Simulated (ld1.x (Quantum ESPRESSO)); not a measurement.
**A PAW potential for Sr, from input to tests**

Aim: build the potential from the settings below, then test how well it stands in for the atom: other configurations, scattering, ghost states and the plane-wave cutoff that it needs.

Program: ld1.x (Quantum ESPRESSO) 7.5. Reference atom: PBE, scalar-relativistic, spherical and spin-unpolarised. All values are calculated.

## (1) The design

The settings as typed:

* element: strontium (Sr, Z = 38)
* type: PAW
* frozen core: [Ar] 3d10
* valence charge: 10
* reference configuration: 4s2 4p6 4d0 5s2 5p0
* partial waves: 4s (bound): rcut 2.00, rcutus 2.55 bohr; 5s (bound): rcut 2.00, rcutus 2.55 bohr; 4p (bound): rcut 2.45, rcutus 2.70 bohr; 5p (bound, empty): rcut 2.45, rcutus 2.70 bohr; 4d (bound, empty): rcut 3.20, rcutus 3.90 bohr; 4d channel at 0.5 Ry: rcut 3.20, rcutus 3.90 bohr
* local potential: all-electron potential smoothed inside 2.85 bohr (lloc = -1)
* core correction: Bessel-smoothed model core inside 2.40 bohr
* augmentation charge: PSQ, radius 2.15 bohr

## (2) Generation

Sr.in

```
 &input
   title='Sr', zed=38., rel=1, dft='PBE', iswitch=3,
   config='[Kr] 4d0 5s2 5p0',
   nld=3, rlderiv=4.25, eminld=-5.0, emaxld=5.0, deld=0.02
 /
 &inputp
   pseudotype=3, lpaw=.true., tm=.true., lloc=-1, rcloc=2.85,
   nlcc=.true., new_core_ps=.true., rcore=2.40,
   which_augfun='PSQ', rmatch_augfun=2.15,
   file_pseudopw='Sr.UPF', file_wfcaegen='ae.wfc', file_wfcncgen='nc.wfc', file_beta='beta', file_chi='chi', file_wfcusgen='us.wfc'
 /
6
4S  1  0   2.00   0.00  2.00  2.55  0.0
5S  2  0   2.00   0.00  2.00  2.55  0.0
4P  2  1   6.00   0.00  2.45  2.70  0.0
5P  3  1   0.00   0.00  2.45  2.70  0.0
4D  3  2   0.00   0.00  3.20  3.90  0.0
4D  3  2   0.00   0.50  3.20  3.90  0.0
 &test
   configts(1)='4s2 4p6 4d0 5s2 5p0'
 /
```

Run with:

```bash
$ ld1.x < Sr.in > Sr.out
```

Output in Sr.out (without the banner and most projector matrices):

```text
     Program LD1 v.7.5
     --------------------------- All-electron run ----------------------------

     Sr
     scalar relativistic calculation

     atomic number is 38.00
     dft =PBE   lsd =0 sic =0 latt =0  beta=0.20 tr2=1.0E-14
     Exchange-correlation= PBE
                           (   1   4   3   4   0   0   0)
     mesh =1221 r(mesh) = 100.72700 a.u. xmin = -7.00 dx = 0.01250
     1 Ry =  13.60569312 eV, c = 137.03599908

     n l     nl                  e(Ry)          e(Ha)          e(eV)
     1 0     1S 1( 2.00)     -1171.3786      -585.6893    -15937.4181
     2 0     2S 1( 2.00)      -158.6122       -79.3061     -2158.0285
     2 1     2P 1( 6.00)      -140.9331       -70.4665     -1917.4921
     3 0     3S 1( 2.00)       -24.5324       -12.2662      -333.7798
     3 1     3P 1( 6.00)       -18.8270        -9.4135      -256.1538
     4 0     4S 1( 2.00)        -3.0061        -1.5030       -40.9001
     4 1     4P 1( 6.00)        -1.6774        -0.8387       -22.8219
     3 2     3D 1(10.00)        -9.4090        -4.7045      -128.0157
     4 2     4D 1( 0.00)        -0.0942        -0.0471        -1.2814
     5 0     5S 1( 2.00)        -0.2592        -0.1296        -3.5260
     5 1     5P 1( 0.00)        -0.0944        -0.0472        -1.2843

     final scf error:  6.2E-15 reached in  32 iterations

     Etot =   -6358.990249 Ry,   -3179.495124 Ha,  -86518.469900 eV

     Ekin =    6521.055645 Ry,    3260.527822 Ha,   88723.481941 eV
     Encl =  -15314.343636 Ry,   -7657.171818 Ha, -208362.259894 eV
     Eh   =    2644.142363 Ry,    1322.071181 Ha,   35975.389561 eV
     Exc  =    -209.844620 Ry,    -104.922310 Ha,   -2855.081508 eV

     normalization and overlap integrals

     s(1S/1S) =  1.000000  <r> =   0.0392  <r2> =    0.0021  r(max) =   0.0257
     s(2S/2S) =  1.000000  <r> =   0.1725  <r2> =    0.0351  r(max) =   0.1459
     s(2P/2P) =  1.000000  <r> =   0.1504  <r2> =    0.0277  r(max) =   0.1165
     s(3S/3S) =  1.000000  <r> =   0.4920  <r2> =    0.2779  r(max) =   0.4382
     s(3P/3P) =  1.000000  <r> =   0.4985  <r2> =    0.2901  r(max) =   0.4328
     s(4S/4S) =  1.000000  <r> =   1.3570  <r2> =    2.0936  r(max) =   1.1911
     s(4P/4P) =  1.000000  <r> =   1.5674  <r2> =    2.8342  r(max) =   1.3330
     s(3D/3D) =  1.000000  <r> =   0.4983  <r2> =    0.3028  r(max) =   0.3772
     s(4D/4D) =  1.000000  <r> =   3.5366  <r2> =   16.3130  r(max) =   2.1168
     s(5S/5S) =  1.000000  <r> =   4.3329  <r2> =   21.4037  r(max) =   3.7151
     s(5P/5P) =  1.000000  <r> =   5.9219  <r2> =   40.4549  r(max) =   4.8303

     ------------------------ End of All-electron run ------------------------

     --------------------- Generating PAW atomic setup --------------------

      Generating local potential from pseudized AE potential:
      Matching radius rcloc =   2.8500

      Local pseudo, rcloc= 2.822 Estimated cut-off energy=     3.11 Ry

      Computing core charge for nlcc:

       r > 2.43 : true rho core
      Core charge pseudized with two Bessel functions
      Integrated core pseudo-charge :   0.02
      Wfc-us  4S rcutus= 2.553  Estimated cut-off energy=     8.68 Ry
      Wfc-us  5S rcutus= 2.553  Estimated cut-off energy=    17.82 Ry
      Wfc-us  4P rcutus= 2.684  Estimated cut-off energy=    11.90 Ry
      Wfc-us  5P rcutus= 2.684  Estimated cut-off energy=    22.32 Ry
      Wfc-us  4D rcutus= 3.906  Estimated cut-off energy=     7.47 Ry
      Wfc-us  4D rcutus= 3.906  Estimated cut-off energy=    13.87 Ry

     Required augmentation: PSQ   radius:    2.150000

     Q pseudized with Bessel functions
     Expected ecutrho=     113.2398 due to l1=  2   l2=  2

     Estimated PAW energy = -260.130978 Ryd

     The PAW screened D coefficients
    -0.37176     0.88491     0.00000     0.00000     0.00000     0.00000
     0.88491     0.39739     0.00000     0.00000     0.00000     0.00000
     0.00000     0.00000    -1.08386    -0.02889     0.00000     0.00000
     0.00000     0.00000    -0.02889    -0.18108     0.00000     0.00000
     0.00000     0.00000     0.00000     0.00000    -0.11686    -0.02156
     0.00000     0.00000     0.00000     0.00000    -0.02156    -0.41375

     The PAW descreened D coefficients (US)
    -0.12459    -0.41167     0.00000     0.00000     0.00000     0.00000
    -0.41167    -0.99239     0.00000     0.00000     0.00000     0.00000
     0.00000     0.00000     0.40595    -0.33821     0.00000     0.00000
     0.00000     0.00000    -0.33821    -0.79640     0.00000     0.00000
     0.00000     0.00000     0.00000     0.00000     0.56394     0.50278
     0.00000     0.00000     0.00000     0.00000     0.50278    -0.68997

     ------------------- End of pseudopotential generation -------------------

     [... the all-electron block is printed once more ...]


     Computing logarithmic derivative in   4.23627
     Computing logarithmic derivative in   4.23627
     Computing the partial wave expansion
     R is outside the sphere for l=    0 j= 0.00
     R is outside the sphere for l=    0 j= 0.00
     R is outside the sphere for l=    1 j= 0.00
     R is outside the sphere for l=    1 j= 0.00
     R is outside the sphere for l=    2 j= 0.00
     R is outside the sphere for l=    2 j= 0.00

     ---------------------- Testing the pseudopotential ----------------------

     Sr
     scalar relativistic calculation

     atomic number is 38.00   valence charge is 10.00
     dft = SLA  PW   PBX  PBC   lsd =0 sic =0 latt =0  beta=0.20 tr2=1.0E-14
     mesh =1221 r(mesh) = 100.72700 xmin = -7.00 dx = 0.01250

     n l     nl             e AE (Ry)        e PS (Ry)    De AE-PS (Ry)
     1 0     4S   1( 2.00)       -3.00610       -3.00618        0.00008
     2 1     4P   1( 6.00)       -1.67738       -1.67744        0.00006
     3 2     4D   1( 0.00)       -0.09418       -0.09420        0.00002
     2 0     5S   1( 2.00)       -0.25916       -0.25917        0.00001
     3 1     5P   1( 0.00)       -0.09440       -0.09440       -0.00000

     eps = 1.4E-15  iter =  6

     Etot =   -6358.990249 Ry,   -3179.495124 Ha,  -86518.469900 eV
     Etotps =  -260.130976 Ry,    -130.065488 Ha,   -3539.262229 eV

     Ekin =      93.486388 Ry,      46.743194 Ha,    1271.947106 eV
     Encl =    -191.225631 Ry,     -95.612816 Ha,   -2601.757256 eV
     Ehrt =      47.453033 Ry,      23.726516 Ha,     645.631402 eV
     Ecxc =    -209.844765 Ry,    -104.922383 Ha,   -2855.083481 eV
     (Ecc =      -0.005022 Ry,      -0.002511 Ha,      -0.068323 eV)

     ---------------------- End of pseudopotential test ----------------------
```

Run time: 2 s. Hardware: 1 thread of Neoverse-V2, shared host. This counts the later configuration tests of the new file too.

Partial waves on a coarse radial grid (AE all-electron, PS pseudo):

| r (bohr) | 4s AE | 4s PS | 5s AE | 5s PS |
| --- | --- | --- | --- | --- |
| 0.195 | 0.0414 | 0.2530 | 0.0107 | 0.2585 |
| 0.390 | -0.5039 | 0.4841 | -0.1415 | 0.4729 |
| 0.585 | -0.0274 | 0.6741 | 0.0059 | 0.6093 |
| 0.780 | 0.5487 | 0.8091 | 0.1691 | 0.6510 |
| 0.975 | 0.8825 | 0.8823 | 0.2404 | 0.6011 |
| 1.170 | 0.9857 | 0.8940 | 0.2242 | 0.4797 |
| 1.365 | 0.9418 | 0.8518 | 0.1512 | 0.3168 |
| 1.560 | 0.8252 | 0.7684 | 0.0502 | 0.1435 |
| 1.755 | 0.6852 | 0.6596 | -0.0580 | -0.0158 |
| 1.950 | 0.5491 | 0.5416 | -0.1610 | -0.1478 |
| 2.145 | 0.4292 | 0.4285 | -0.2526 | -0.2508 |
| 2.340 | 0.3297 | 0.3299 | -0.3301 | -0.3303 |
| 2.535 | 0.2501 | 0.2501 | -0.3932 | -0.3932 |
| 2.730 | 0.1879 | 0.1879 | -0.4428 | -0.4428 |
| 2.925 | 0.1401 | 0.1401 | -0.4803 | -0.4803 |
| 3.120 | 0.1039 | 0.1039 | -0.5073 | -0.5073 |
| 3.315 | 0.0768 | 0.0768 | -0.5251 | -0.5251 |
| 3.510 | 0.0566 | 0.0566 | -0.5351 | -0.5351 |
| 3.705 | 0.0416 | 0.0416 | -0.5381 | -0.5381 |
| 3.900 | 0.0305 | 0.0305 | -0.5351 | -0.5351 |
| 4.095 | 0.0223 | 0.0223 | -0.5271 | -0.5271 |
| 4.290 | 0.0163 | 0.0163 | -0.5148 | -0.5148 |
| 4.485 | 0.0119 | 0.0119 | -0.4992 | -0.4992 |
| 4.680 | 0.0086 | 0.0086 | -0.4809 | -0.4809 |
| 4.875 | 0.0063 | 0.0063 | -0.4606 | -0.4606 |
| 5.070 | 0.0045 | 0.0045 | -0.4389 | -0.4389 |

## (3) Testing the new file in other configurations

Sr.test.in

```
 &input
   title='Sr', zed=38., rel=1, dft='PBE', iswitch=2,
   config='[Kr] 4d0 5s2 5p0'
 /
 &test
   file_pseudo='Sr.UPF', nconf=8,
   configts(1)='4s2 4p6 4d0 5s2 5p0',
   configts(2)='4s2 4p6 4d0 5s1 5p0',
   configts(3)='4s2 4p6 4d0 5s0 5p0',
   configts(4)='4s2 4p6 4d0 5s1.5 5p0',
   configts(5)='4s1 4p6 4d0 5s2 5p0',
   configts(6)='4s2 4p6 4d0.5 5s1.5 5p0',
   configts(7)='4s2 4p6 4d1 5s0 5p0',
   configts(8)='4s2 4p5 4d0 5s2 5p0'
 /
```

Run with:

```bash
$ ld1.x < Sr.test.in > Sr.test.out
```

Sr.test.out, the pseudopotential blocks, each with the warnings that came before it:

```text
     ---------------------- Testing the pseudopotential ----------------------

     Sr
     scalar relativistic calculation

     atomic number is 38.00   valence charge is 10.00
     dft =SLA  PW   PBX  PBC   lsd =0 sic =0 latt =0  beta=0.20 tr2=1.0E-14
     mesh =1221 r(mesh) = 100.72700 xmin = -7.00 dx = 0.01250

     n l     nl             e AE (Ry)        e PS (Ry)    De AE-PS (Ry)
     1 0     4S   1( 2.00)       -3.00610       -3.00618        0.00008
     2 1     4P   1( 6.00)       -1.67738       -1.67744        0.00006
     3 2     4D   1( 0.00)       -0.09418       -0.09420        0.00002
     2 0     5S   1( 2.00)       -0.25916       -0.25917        0.00001
     3 1     5P   1( 0.00)       -0.09440       -0.09440       -0.00000

     eps = 1.4E-15  iter =  6

     Etot =   -6358.990249 Ry,   -3179.495124 Ha,  -86518.469900 eV
     Etotps =  -260.130976 Ry,    -130.065488 Ha,   -3539.262229 eV

     Ekin =      93.486388 Ry,      46.743194 Ha,    1271.947106 eV
     Encl =    -191.225631 Ry,     -95.612816 Ha,   -2601.757256 eV
     Ehrt =      47.453033 Ry,      23.726516 Ha,     645.631402 eV
     Ecxc =    -209.844765 Ry,    -104.922383 Ha,   -2855.083481 eV
     (Ecc =      -0.005022 Ry,      -0.002511 Ha,      -0.068323 eV)

     ---------------------- End of pseudopotential test ----------------------

     ---------------------- Testing the pseudopotential ----------------------

     Sr
     [...]
     n l     nl             e AE (Ry)        e PS (Ry)    De AE-PS (Ry)
     1 0     4S   1( 2.00)       -3.47143       -3.46303       -0.00840  !
     2 1     4P   1( 6.00)       -2.13981       -2.13299       -0.00682  !
     3 2     4D   1( 0.00)       -0.49904       -0.49572       -0.00332
     2 0     5S   1( 1.00)       -0.61357       -0.61233       -0.00124
     3 1     5P   1( 0.00)       -0.39857       -0.39810       -0.00047

     eps = 4.3E-16  iter =  9

     Etot =   -6358.557701 Ry,   -3179.278851 Ha,  -86512.584789 eV
     Etotps =  -259.699375 Ry,    -129.849688 Ha,   -3533.390002 eV
     dEtot_ae =       0.432548 Ry
     dEtot_ps =       0.431601 Ry,   Delta E=       0.000947 Ry

     [...]
     ---------------------- End of pseudopotential test ----------------------

     ---------------------- Testing the pseudopotential ----------------------

     Sr
     [...]
     n l     nl             e AE (Ry)        e PS (Ry)    De AE-PS (Ry)
     1 0     4S   1( 2.00)       -4.02216       -4.02259        0.00043
     2 1     4P   1( 6.00)       -2.68392       -2.68422        0.00029
     3 2     4D   1( 0.00)       -0.97686       -0.97755        0.00068
     2 0     5S   1( 0.00)       -0.99935       -1.00478        0.00544  !
     3 1     5P   1( 0.00)       -0.72096       -0.72177        0.00080

     eps = 3.8E-16  iter =  7

     Etot =   -6357.748724 Ry,   -3178.874362 Ha,  -86501.578090 eV
     Etotps =  -258.889351 Ry,    -129.444675 Ha,   -3522.369056 eV
     dEtot_ae =       1.241525 Ry
     dEtot_ps =       1.241625 Ry,   Delta E=      -0.000100 Ry

     [...]
     ---------------------- End of pseudopotential test ----------------------

     ---------------------- Testing the pseudopotential ----------------------

     Sr
     [...]
     n l     nl             e AE (Ry)        e PS (Ry)    De AE-PS (Ry)
     1 0     4S   1( 2.00)       -3.22695       -3.22052       -0.00643  !
     2 1     4P   1( 6.00)       -1.89714       -1.89200       -0.00514  !
     3 2     4D   1( 0.00)       -0.28596       -0.28384       -0.00212
     2 0     5S   1( 1.50)       -0.43071       -0.42955       -0.00116
     3 1     5P   1( 0.00)       -0.24050       -0.24030       -0.00020

     eps = 2.7E-15  iter = 10

     Etot =   -6358.818329 Ry,   -3179.409165 Ha,  -86516.130813 eV
     Etotps =  -259.959362 Ry,    -129.979681 Ha,   -3536.927308 eV
     dEtot_ae =       0.171920 Ry
     dEtot_ps =       0.171614 Ry,   Delta E=       0.000306 Ry

     [...]
     ---------------------- End of pseudopotential test ----------------------

     BEWARE! Errors in PS-KS equations
     Warning: n=1, l=0 expected 0 nodes, found 1
     Warning: n=2, l=0 expected 1 nodes, found 2
     Warning: n=2, l=1 expected 0 nodes, found 1
     ---------------------- Testing the pseudopotential ----------------------

     Sr
     [...]
     n l     nl             e AE (Ry)        e PS (Ry)    De AE-PS (Ry)
     1 0     4S   1( 1.00)       -3.92723       -4.04904        0.12181  !
     2 1     4P   1( 6.00)       -2.54788       -2.54788        0.00000
     3 2     4D   1( 0.00)       -0.74230       -0.74230        0.00000
     2 0     5S   1( 2.00)       -0.73913       -1.00966        0.27053  !
     3 1     5P   1( 0.00)       -0.48229       -0.48229        0.00000

     eps = 1.1E-27  iter =  6

     Etot =   -6355.534226 Ry,   -3177.767113 Ha,  -86471.448306 eV
     Etotps =  -219.519541 Ry,    -109.759770 Ha,   -2986.715506 eV
     dEtot_ae =       3.456023 Ry
     dEtot_ps =      40.611435 Ry,   Delta E=     -37.155412 Ry

     [...]
     ---------------------- End of pseudopotential test ----------------------

     ---------------------- Testing the pseudopotential ----------------------

     Sr
     [...]
     n l     nl             e AE (Ry)        e PS (Ry)    De AE-PS (Ry)
     1 0     4S   1( 2.00)       -2.96274       -2.96494        0.00219
     2 1     4P   1( 6.00)       -1.63769       -1.63934        0.00164
     3 2     4D   1( 0.50)       -0.07617       -0.07660        0.00043
     2 0     5S   1( 1.50)       -0.24765       -0.24807        0.00042
     3 1     5P   1( 0.00)       -0.09002       -0.08994       -0.00008

     eps = 9.5E-15  iter = 12

     Etot =   -6358.906033 Ry,   -3179.453017 Ha,  -86517.324087 eV
     Etotps =  -260.046725 Ry,    -130.023362 Ha,   -3538.115935 eV
     dEtot_ae =       0.084216 Ry
     dEtot_ps =       0.084251 Ry,   Delta E=      -0.000035 Ry

     [...]
     ---------------------- End of pseudopotential test ----------------------

     ---------------------- Testing the pseudopotential ----------------------

     Sr
     [...]
     n l     nl             e AE (Ry)        e PS (Ry)    De AE-PS (Ry)
     1 0     4S   1( 2.00)       -3.32041       -3.31819       -0.00222
     2 1     4P   1( 6.00)       -1.99911       -1.99723       -0.00188
     3 2     4D   1( 1.00)       -0.40920       -0.40853       -0.00068
     2 0     5S   1( 0.00)       -0.55275       -0.55278        0.00003
     3 1     5P   1( 0.00)       -0.35334       -0.35308       -0.00025

     eps = 1.8E-15  iter = 10

     Etot =   -6358.428050 Ry,   -3179.214025 Ha,  -86510.820795 eV
     Etotps =  -259.568465 Ry,    -129.784232 Ha,   -3531.608876 eV
     dEtot_ae =       0.562199 Ry
     dEtot_ps =       0.562511 Ry,   Delta E=      -0.000312 Ry

     [...]
     ---------------------- End of pseudopotential test ----------------------

     BEWARE! Errors in PS-KS equations
     ---------------------- Testing the pseudopotential ----------------------

     Sr
     [...]
     n l     nl             e AE (Ry)        e PS (Ry)    De AE-PS (Ry)
     1 0     4S   1( 2.00)       -3.87648       -5.14025        1.26377  !
     2 1     4P   1( 5.00)       -2.50506       -2.50506        0.00000
     3 2     4D   1( 0.00)       -0.72206       -0.72206        0.00000
     2 0     5S   1( 2.00)       -0.73514       -0.99232        0.25719  !
     3 1     5P   1( 0.00)       -0.48073       -0.48073        0.00000

     eps = 8.1E-26  iter =  6

     Etot =   -6356.909588 Ry,   -3178.454794 Ha,  -86490.161059 eV
     Etotps =  -222.954336 Ry,    -111.477168 Ha,   -3033.448273 eV
     dEtot_ae =       2.080661 Ry
     dEtot_ps =      37.176640 Ry,   Delta E=     -35.095979 Ry

     [...]
     ---------------------- End of pseudopotential test ----------------------
```

2 tests gave no usable energy difference (4s1 4p6 4d0 5s2 5p0; 4s2 4p5 4d0 5s2 5p0).

Excitation and ionisation energies from 4s2 4p6 4d0 5s2 5p0, with the error of the potential.

| valence configuration | charge | ΔE all-electron (eV) | error AE − PS (meV) |
| --- | --- | --- | --- |
| 4s2 4p6 4d0 5s1 5p0 | +1 | 5.885 | +13 |
| 4s2 4p6 4d0 5s0 5p0 | +2 | 16.892 | -1.4 |
| 4s2 4p6 4d0 5s1.5 5p0 | +0.5 | 2.339 | +4.2 |
| 4s2 4p6 4d0.5 5s1.5 5p0 | 0 | 1.146 | -0.5 |
| 4s2 4p6 4d1 5s0 5p0 | +1 | 7.649 | -4.2 |

## (4) Scattering by logarithmic derivatives

Taken from the files of the generation run. The phase is arctan(r·u′/u) with u = r·R, unwrapped, with energies in Ry. A pole is an energy at which the radial function vanishes at the test radius. The pseudo phase is shifted by a multiple of π to meet the all-electron one at the reference energy. Levels narrower than the energy grid can be missing from the poles. Left out: s, where the overlap operator is not positive , so their phases aren't trusted. The last column is the largest difference on the grid between −1 and +1 Ry.

| channel | radius (bohr) | reference (Ry) | poles AE | poles PS | window around the reference with phases within 0.05 rad (Ry) | largest difference near zero (rad) |
| --- | --- | --- | --- | --- | --- | --- |
| p | 4.24 | -0.09 | -1.66, 0.99, 4.34 | -1.66, 0.96, 3.20 | below 1.6 | 0.008 |
| d | 4.24 | -0.09 | 0.12, 2.18 | 0.11, 1.27 | below 0.7 | 0.669 |

Phases (rad) along the scan:

| E (Ry) | d AE | d PS | p AE | p PS |
| --- | --- | --- | --- | --- |
| -5.00 | 1.464 | 1.463 | 1.462 | 1.462 |
| -4.48 | 1.458 | 1.456 | 1.455 | 1.455 |
| -3.96 | 1.451 | 1.448 | 1.447 | 1.447 |
| -3.44 | 1.442 | 1.439 | 1.437 | 1.437 |
| -2.92 | 1.431 | 1.427 | 1.423 | 1.423 |
| -2.40 | 1.416 | 1.411 | 1.405 | 1.405 |
| -1.88 | 1.395 | 1.389 | 1.369 | 1.369 |
| -1.36 | 1.362 | 1.355 | -1.786 | -1.786 |
| -0.84 | 1.296 | 1.287 | -1.872 | -1.872 |
| -0.32 | 0.997 | 0.987 | -2.142 | -2.142 |
| 0.20 | -1.663 | -1.666 | -4.060 | -4.062 |
| 0.72 | -2.191 | -2.228 | -4.629 | -4.634 |
| 1.24 | -4.290 | -4.678 | -4.771 | -4.785 |
| 1.76 | -4.622 | -5.152 | -4.903 | -4.994 |
| 2.28 | -4.729 | -6.861 | -5.383 | -7.280 |
| 2.80 | -4.818 | -7.527 | -7.448 | -7.769 |
| 3.32 | -4.998 | -7.675 | -7.723 | -7.873 |
| 3.84 | -6.794 | -7.740 | -7.806 | -7.960 |
| 4.36 | -7.660 | -7.778 | -7.856 | -8.150 |
| 4.88 | -7.777 | -7.804 | -7.898 | -9.970 |

## (5) Plane-wave convergence, by spherical Bessel functions

A separate test, outside the generator: the pseudo-atom's Hamiltonian at the reference potential is diagonalised in spherical Bessel functions j_l(qr) that vanish at 20 bohr, with q² up to the cutoff.

No cutoffs are read. The overlap operator is not positive in s (lowest eigenvalue -1.085), so the test is not defined there. The ghost test is not conclusive.

## (6) What came out

| quantity | value |
| --- | --- |
| cutoffs | not determined |
| bound ghosts | not determined |
| largest test error (AE − PS) | +13 meV, for 4s2 4p6 4d0 5s1 5p0 (2 tests unsolved) |
| largest phase difference near zero energy, channels read | 0.669 rad |
| lowest eigenvalue of the overlap (Bessel basis) | -1.085 (s) |
| density cutoff estimated by the generator | 113 Ry |

The overlap operator is not positive definite in s, so a plane-wave run would break down once the basis is large enough. By total energies transferability is good where solved: the largest error is 13 meV on 5.9 eV, for 4s2 4p6 4d0 5s1 5p0. Of the tests 2 gave no usable energy difference, which is a warning in itself. No cutoffs are read. Ghosts could not be judged. Near zero energy the largest phase difference among the channels read is 0.67 rad, in the d channel. In the d channel the atom's pole at 2.18 Ry sits lower, at 1.27 Ry, in the pseudo curve. These are tests on the free atom; a crystal test is still owed.
